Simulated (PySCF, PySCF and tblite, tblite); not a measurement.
# C₇H₈FN: conformers and averaged spectra

Which conformers does C₇H₈FN (`NCc1ccc(F)cc1`) populate, and what do their averaged NMR parameters look like?

Computed with tblite 0.8.0 (tight binding) and PySCF 2.14.0 (DFT, with response routines of our own); each step states its level. Atoms count from 0 throughout.

## Step 1: The molecule as given

17 atoms, charge 0, multiplicity 1; geometry from: MMFF94s geometry.

Bonds of the start (Å): C1–C2 1.52, C1–H11 1.08, C1–H12 1.10, C2–C3 1.41, C2–C8 1.40, C3–C4 1.40, C3–H13 1.08, C4–C5 1.38, C4–H14 1.09, C5–C7 1.38, C5–F6 1.35, C7–C8 1.40, C7–H15 1.09, C8–H16 1.09, N0–C1 1.45, N0–H10 1.02, N0–H9 1.02.

## Step 2: GFN2-xTB relaxation, conformer 1

Job settings and geometry (Å):

```
{"job": {"xc": "GFN2-xTB", "basis": "xTB", "kind": "relax"}, "charge": 0, "multiplicity": 1}
N     -2.654100     0.338700     0.405200
C     -1.856100    -0.479400    -0.488800
C     -0.370700    -0.248100    -0.249300
C      0.293900     0.768500    -0.972800
C      1.650000     0.996300    -0.728900
C      2.326100     0.235700     0.203600
F      3.633300     0.468800     0.421200
C      1.687000    -0.752500     0.932100
C      0.329400    -0.999600     0.703000
H     -2.406400     0.142000     1.375600
H     -2.425000     1.318500     0.253500
H     -2.114400    -0.272500    -1.520400
H     -2.094300    -1.540000    -0.306100
H     -0.230900     1.361500    -1.702900
H      2.176600     1.779200    -1.283200
H      2.229600    -1.335700     1.673200
H     -0.181100    -1.769200     1.275100
```

Command:

```
> OMP_NUM_THREADS=1 python ens_run.py task.json out
```

This one command runs the whole study; its stages follow in the order run.

Log:

```text
step      E/eV     max force
  0    -726.43376    1.351
  1    -726.47219    0.506
  2    -726.48301    0.318
  3    -726.49248    0.155
  4    -726.49455    0.087
  5    -726.49570    0.077
  6    -726.49649    0.091
  7    -726.49737    0.075
  8    -726.49779    0.055
  9    -726.49807    0.039
 10    -726.49807    0.039
 11    -726.49820    0.034
 12    -726.49869    0.045
 13    -726.49879    0.039
 14    -726.49906    0.038
 15    -726.49928    0.043
 16    -726.49947    0.035
 17    -726.49964    0.036
 18    -726.49980    0.026
 19    -726.49994    0.027
 20    -726.50002    0.018
 21    -726.50005    0.014
 22    -726.50007    0.010
 23    -726.50009    0.011
 24    -726.50010    0.008
 25    -726.50012    0.007
 26    -726.50013    0.007
 27    -726.50013    0.008
 28    -726.50014    0.006
 29    -726.50015    0.006
 30    -726.50015    0.004
```

Relaxing gained 0.066 eV and moved the atoms by 0.03 Å on average (rms).

**GFN2-xTB relaxation, conformer 2**

Job settings and geometry (Å):

```
{"job": {"xc": "GFN2-xTB", "basis": "xTB", "kind": "relax"}, "charge": 0, "multiplicity": 1}
N      2.535500    -0.738400    -0.302100
C      1.825700     0.283600     0.469700
C      0.344300     0.155000     0.329900
C     -0.337300    -0.971000     0.798100
C     -1.721500    -1.096800     0.677700
C     -2.439500    -0.076500     0.050800
F     -3.762300    -0.183300    -0.082100
C     -1.785000     1.061700    -0.426700
C     -0.401500     1.171900    -0.294800
H      3.524500    -0.561400    -0.254800
H      2.255100    -0.642200    -1.281200
H      2.164500     1.269300     0.164400
H      2.087800     0.178300     1.548700
H      0.231000    -1.781200     1.277800
H     -2.244600    -1.964500     1.039100
H     -2.373800     1.840000    -0.898300
H      0.090000     2.067400    -0.676000
```

Log:

```text
step      E/eV     max force
  0    -726.34833    1.366
  1    -726.39441    0.421
  2    -726.40580    0.289
  3    -726.41709    0.219
  4    -726.42154    0.176
  5    -726.42469    0.134
  6    -726.42751    0.124
  7    -726.42997    0.118
  8    -726.43124    0.072
  9    -726.43180    0.056
 10    -726.43212    0.050
 11    -726.43242    0.045
 12    -726.43277    0.055
 13    -726.43315    0.046
 14    -726.43356    0.058
 15    -726.43403    0.079
 16    -726.43463    0.085
 17    -726.43532    0.064
 18    -726.43585    0.053
 19    -726.43614    0.039
 20    -726.43614    0.039
 21    -726.43623    0.031
 22    -726.43642    0.028
 23    -726.43647    0.023
 24    -726.43656    0.026
 25    -726.43665    0.022
 26    -726.43673    0.024
 27    -726.43679    0.020
 28    -726.43686    0.019
 29    -726.43694    0.020
 30    -726.43701    0.019
 31    -726.43707    0.023
 32    -726.43716    0.023
 33    -726.43726    0.027
 34    -726.43738    0.025
 35    -726.43746    0.026
 36    -726.43753    0.023
 37    -726.43759    0.021
 38    -726.43767    0.022
 39    -726.43772    0.018
 40    -726.43776    0.018
 41    -726.43779    0.017
 42    -726.43784    0.023
 43    -726.43790    0.023
 44    -726.43797    0.025
 45    -726.43804    0.019
 46    -726.43811    0.021
 47    -726.43818    0.025
 48    -726.43826    0.024
 49    -726.43834    0.026
 50    -726.43840    0.023
 51    -726.43848    0.024
 52    -726.43857    0.024
 53    -726.43865    0.024
 54    -726.43872    0.019
 55    -726.43880    0.026
 56    -726.43890    0.037
 57    -726.43903    0.037
 58    -726.43918    0.023
 59    -726.43932    0.026
 60    -726.43947    0.033
 61    -726.43967    0.045
 62    -726.43993    0.051
 63    -726.44025    0.057
 64    -726.44065    0.056
 65    -726.44113    0.054
 66    -726.44161    0.054
 67    -726.44187    0.051
 68    -726.44192    0.112
 69    -726.44227    0.044
 70    -726.44246    0.035
 71    -726.44282    0.059
 72    -726.44314    0.061
 73    -726.44351    0.067
 74    -726.44392    0.048
 75    -726.44444    0.057
 76    -726.44496    0.067
 77    -726.44515    0.088
 78    -726.44562    0.051
 79    -726.44594    0.054
 80    -726.44653    0.060
 81    -726.44696    0.075
 82    -726.44741    0.070
 83    -726.44772    0.043
 84    -726.44788    0.026
 85    -726.44798    0.022
 86    -726.44802    0.043
 87    -726.44812    0.026
 88    -726.44820    0.018
 89    -726.44832    0.016
 90    -726.44838    0.015
 91    -726.44844    0.016
 92    -726.44850    0.018
 93    -726.44856    0.015
 94    -726.44861    0.016
 95    -726.44866    0.016
 96    -726.44872    0.018
 97    -726.44880    0.018
 98    -726.44888    0.020
 99    -726.44896    0.017
100    -726.44904    0.014
101    -726.44910    0.016
102    -726.44915    0.014
103    -726.44919    0.018
104    -726.44924    0.013
105    -726.44928    0.022
106    -726.44932    0.020
107    -726.44935    0.018
108    -726.44937    0.008
109    -726.44938    0.006
110    -726.44939    0.007
111    -726.44940    0.008
112    -726.44941    0.009
113    -726.44942    0.007
114    -726.44943    0.005
115    -726.44943    0.004
116    -726.44944    0.004
117    -726.44944    0.004
118    -726.44944    0.003
```

Relaxing gained 0.101 eV and moved the atoms by 0.33 Å on average (rms).

## Step 3: Shieldings, conformer 1: B97-2/pcSseg-1 in dimethylsulfoxide

Job settings and geometry (Å):

```
{"job": {"xc": "B97-2", "basis": "pcSseg-1", "solvent": "dimethylsulfoxide", "kind": "nmr", "pop": true}, "charge": 0, "multiplicity": 1}
N     -2.659599     0.344080     0.408803
C     -1.835632    -0.477403    -0.470317
C     -0.354740    -0.259449    -0.267859
C      0.312386     0.739850    -0.967324
C      1.651560     0.996998    -0.736492
C      2.317576     0.241832     0.211062
F      3.626227     0.483973     0.441918
C      1.682013    -0.755184     0.927756
C      0.342582    -0.996984     0.682257
H     -2.442766     0.140551     1.379337
H     -2.462787     1.327442     0.251739
H     -2.114802    -0.236797    -1.499409
H     -2.092865    -1.522215    -0.277743
H     -0.221069     1.319945    -1.706620
H      2.179147     1.766015    -1.278308
H      2.232861    -1.325904     1.658639
H     -0.167089    -1.774720     1.232652
```

Log:

```text
coarse grid: 14712 points
cycle   1  E = -425.8523492874  dE =  1.438e+00  |g| = 5.768e-01  |ddm| = 3.977e+00
cycle   2  E = -425.8192997878  dE =  3.305e-02  |g| = 7.350e-01  |ddm| = 1.105e+00
cycle   3  E = -425.9182757790  dE = -9.898e-02  |g| = 8.918e-02  |ddm| = 6.065e-01
cycle   4  E = -425.9199541253  dE = -1.678e-03  |g| = 3.431e-02  |ddm| = 9.884e-02
cycle   5  E = -425.9202251579  dE = -2.710e-04  |g| = 1.085e-02  |ddm| = 3.589e-02
cycle   6  E = -425.9202523765  dE = -2.722e-05  |g| = 2.850e-03  |ddm| = 1.201e-02
cycle   7  E = -425.9202543211  dE = -1.945e-06  |g| = 5.296e-04  |ddm| = 3.252e-03
final grid: 144032 points
cycle   8  E = -425.9637833630  dE = -7.878e-05  |g| = 6.212e-03  |ddm| = 5.843e-02
cycle   9  E = -425.9637787119  dE =  4.651e-06  |g| = 8.389e-03  |ddm| = 1.083e-02
cycle  10  E = -425.9637885273  dE = -9.815e-06  |g| = 6.129e-04  |ddm| = 6.936e-03
cycle  11  E = -425.9637885938  dE = -6.644e-08  |g| = 2.510e-04  |ddm| = 6.928e-04
cycle  12  E = -425.9637886082  dE = -1.447e-08  |g| = 9.092e-05  |ddm| = 2.802e-04
cycle  13  E = -425.9637886104  dE = -2.203e-09  |g| = 1.331e-05  |ddm| = 9.921e-05
cycle  14  E = -425.9637886105  dE = -4.547e-11  |g| = 4.008e-06  |ddm| = 1.661e-05
converged SCF energy = -425.9637886105

GIAO shielding tensors (ppm)
atom      isotropic    diamagn.    paramagn.     s11        s22        s33       span
  0 N      210.409     319.421    -109.011    186.854    211.200    233.174     46.320
  1 C      134.182     242.484    -108.302    118.515    132.176    151.854     33.339
  2 C       39.616     262.256    -222.640    -47.952     -9.216    176.014    223.966
  3 C       53.614     253.149    -199.535    -44.299     39.767    165.375    209.675
  4 C       67.342     256.234    -188.892    -15.747     49.781    167.991    183.738
  5 C       18.227     256.879    -238.652    -64.223     36.350     82.553    146.776
  6 F      300.102     479.097    -178.995    226.562    313.965    359.779    133.217
  7 C       67.346     256.235    -188.889    -15.739     49.786    167.992    183.731
  8 C       53.618     253.147    -199.528    -44.291     39.770    165.376    209.667
  9 H       30.734      32.753      -2.019     24.398     29.374     38.431     14.032
 10 H       30.735      32.753      -2.018     24.398     29.375     38.430     14.032
 11 H       27.949      29.723      -1.774     23.758     27.704     32.387      8.629
 12 H       27.949      29.723      -1.774     23.757     27.704     32.387      8.630
 13 H       24.084      33.436      -9.352     20.434     23.602     28.216      7.782
 14 H       24.331      29.932      -5.601     20.744     25.142     27.106      6.362
 15 H       24.331      29.933      -5.602     20.744     25.143     27.105      6.361
 16 H       24.085      33.438      -9.354     20.434     23.604     28.215      7.781
```

It took 23 s on 1 thread of Intel Xeon 6975P-C, shared host; peak memory 0.97 GiB.

This run: HOMO -6.43 eV, LUMO -0.49 eV; dipole 0.71 D.

## Step 4: Single-point energy, conformer 1: B3LYP/def2-SVP in dimethylsulfoxide

Changed since step 3:

```diff
@@ -1,2 +1,2 @@
-{"job": {"xc": "B97-2", "basis": "pcSseg-1", "solvent": "dimethylsulfoxide", "kind": "nmr", "pop": true}, "charge": 0, "multiplicity": 1}
+{"job": {"xc": "B3LYP", "basis": "def2-SVP", "solvent": "dimethylsulfoxide", "kind": "sp"}, "charge": 0, "multiplicity": 1}
 N     -2.659599     0.344080     0.408803
```

Log:

```text
coarse grid: 14712 points
cycle   1  E = -425.6901557337  dE =  1.360e+00  |g| = 6.050e-01  |ddm| = 5.165e+00
cycle   2  E = -425.6450224694  dE =  4.513e-02  |g| = 7.844e-01  |ddm| = 1.367e+00
cycle   3  E = -425.7655480953  dE = -1.205e-01  |g| = 9.713e-02  |ddm| = 7.638e-01
cycle   4  E = -425.7676894786  dE = -2.141e-03  |g| = 3.508e-02  |ddm| = 1.309e-01
cycle   5  E = -425.7679762459  dE = -2.868e-04  |g| = 1.214e-02  |ddm| = 4.457e-02
cycle   6  E = -425.7680120365  dE = -3.579e-05  |g| = 2.788e-03  |ddm| = 1.553e-02
cycle   7  E = -425.7680139385  dE = -1.902e-06  |g| = 5.335e-04  |ddm| = 3.760e-03
final grid: 144032 points
cycle   8  E = -425.8409742540  dE = -4.347e-05  |g| = 7.530e-03  |ddm| = 5.755e-02
cycle   9  E = -425.8409649458  dE =  9.308e-06  |g| = 1.048e-02  |ddm| = 1.805e-02
cycle  10  E = -425.8409866652  dE = -2.172e-05  |g| = 8.857e-04  |ddm| = 1.089e-02
cycle  11  E = -425.8409868249  dE = -1.597e-07  |g| = 1.236e-04  |ddm| = 1.057e-03
cycle  12  E = -425.8409868274  dE = -2.514e-09  |g| = 5.351e-05  |ddm| = 1.532e-04
cycle  13  E = -425.8409868280  dE = -6.323e-10  |g| = 1.669e-05  |ddm| = 6.757e-05
converged SCF energy = -425.8409868280
```

Run time: 8.2 s. Hardware: 1 thread of Intel Xeon 6975P-C, shared host; peak memory 0.77 GiB.

In short: HOMO -6.21 eV, LUMO -0.44 eV; dipole 0.73 D.

## Step 5: Shieldings, conformer 2: B97-2/pcSseg-1 in dimethylsulfoxide

Job settings and geometry (Å):

```
{"job": {"xc": "B97-2", "basis": "pcSseg-1", "solvent": "dimethylsulfoxide", "kind": "nmr", "pop": false}, "charge": 0, "multiplicity": 1}
N      2.490594    -0.876058     0.028401
C      1.821448     0.381123     0.328082
C      0.325711     0.227033     0.231138
C     -0.272081    -0.975895     0.587401
C     -1.643438    -1.133770     0.512757
C     -2.411792    -0.068277     0.080838
F     -3.753811    -0.212482     0.004169
C     -1.846208     1.140910    -0.277037
C     -0.471535     1.278598    -0.201639
H      3.494566    -0.773125     0.123355
H      2.292688    -1.157924    -0.926223
H      2.140512     1.215394    -0.320195
H      2.081994     0.649135     1.359349
H      0.355548    -1.787983     0.918566
H     -2.118959    -2.063145     0.784150
H     -2.475516     1.950911    -0.610661
H     -0.016717     2.217586    -0.482339
```

Log:

```text
coarse grid: 14712 points
cycle   1  E = -425.8524400654  dE =  1.447e+00  |g| = 5.764e-01  |ddm| = 4.013e+00
cycle   2  E = -425.8185996463  dE =  3.384e-02  |g| = 7.364e-01  |ddm| = 1.154e+00
cycle   3  E = -425.9181209255  dE = -9.952e-02  |g| = 8.881e-02  |ddm| = 6.440e-01
cycle   4  E = -425.9197786684  dE = -1.658e-03  |g| = 3.528e-02  |ddm| = 9.940e-02
cycle   5  E = -425.9200703054  dE = -2.916e-04  |g| = 1.046e-02  |ddm| = 3.714e-02
cycle   6  E = -425.9200954655  dE = -2.516e-05  |g| = 2.646e-03  |ddm| = 1.200e-02
cycle   7  E = -425.9200971361  dE = -1.671e-06  |g| = 5.638e-04  |ddm| = 3.250e-03
final grid: 144032 points
cycle   8  E = -425.9625952894  dE = -7.128e-05  |g| = 6.495e-03  |ddm| = 5.956e-02
cycle   9  E = -425.9625899119  dE =  5.378e-06  |g| = 8.930e-03  |ddm| = 1.187e-02
cycle  10  E = -425.9626009709  dE = -1.106e-05  |g| = 5.774e-04  |ddm| = 7.461e-03
cycle  11  E = -425.9626010332  dE = -6.225e-08  |g| = 2.375e-04  |ddm| = 7.017e-04
cycle  12  E = -425.9626010459  dE = -1.275e-08  |g| = 9.285e-05  |ddm| = 2.833e-04
cycle  13  E = -425.9626010483  dE = -2.360e-09  |g| = 8.971e-06  |ddm| = 9.919e-05
cycle  14  E = -425.9626010483  dE = -2.058e-11  |g| = 3.344e-06  |ddm| = 1.458e-05
converged SCF energy = -425.9626010483

GIAO shielding tensors (ppm)
atom      isotropic    diamagn.    paramagn.     s11        s22        s33       span
  0 N      229.507     315.556     -86.049    188.399    241.800    258.322     69.923
  1 C      136.062     242.470    -106.408    118.858    136.867    152.460     33.602
  2 C       43.123     261.154    -218.032    -48.882      7.562    170.688    219.571
  3 C       54.882     251.769    -196.887    -48.323     32.908    180.061    228.384
  4 C       67.933     255.847    -187.914    -15.742     51.206    168.336    184.078
  5 C       18.102     256.782    -238.680    -63.124     36.040     81.391    144.514
  6 F      299.770     478.984    -179.214    226.997    316.180    356.133    129.136
  7 C       68.454     256.032    -187.578    -14.741     52.069    168.032    182.773
  8 C       54.421     251.658    -197.237    -44.193     42.442    165.015    209.208
  9 H       30.216      28.180       2.036     22.858     26.498     41.291     18.432
 10 H       30.940      31.891      -0.950     24.860     29.328     38.633     13.773
 11 H       27.396      30.439      -3.043     21.155     27.847     33.186     12.031
 12 H       27.597      28.660      -1.063     23.770     26.967     32.054      8.284
 13 H       23.290      32.784      -9.494     18.670     22.039     29.161     10.491
 14 H       24.287      29.700      -5.413     20.592     25.073     27.197      6.606
 15 H       24.392      29.459      -5.067     20.753     25.289     27.133      6.380
 16 H       24.145      32.722      -8.578     20.383     24.055     27.995      7.612
```

It took 21 s on 1 thread of Intel Xeon 6975P-C, shared host; peak memory 1.1 GiB.

Key values: HOMO -6.51 eV, LUMO -0.46 eV; dipole 3.60 D.

(Part 1 of 3 ends here.)
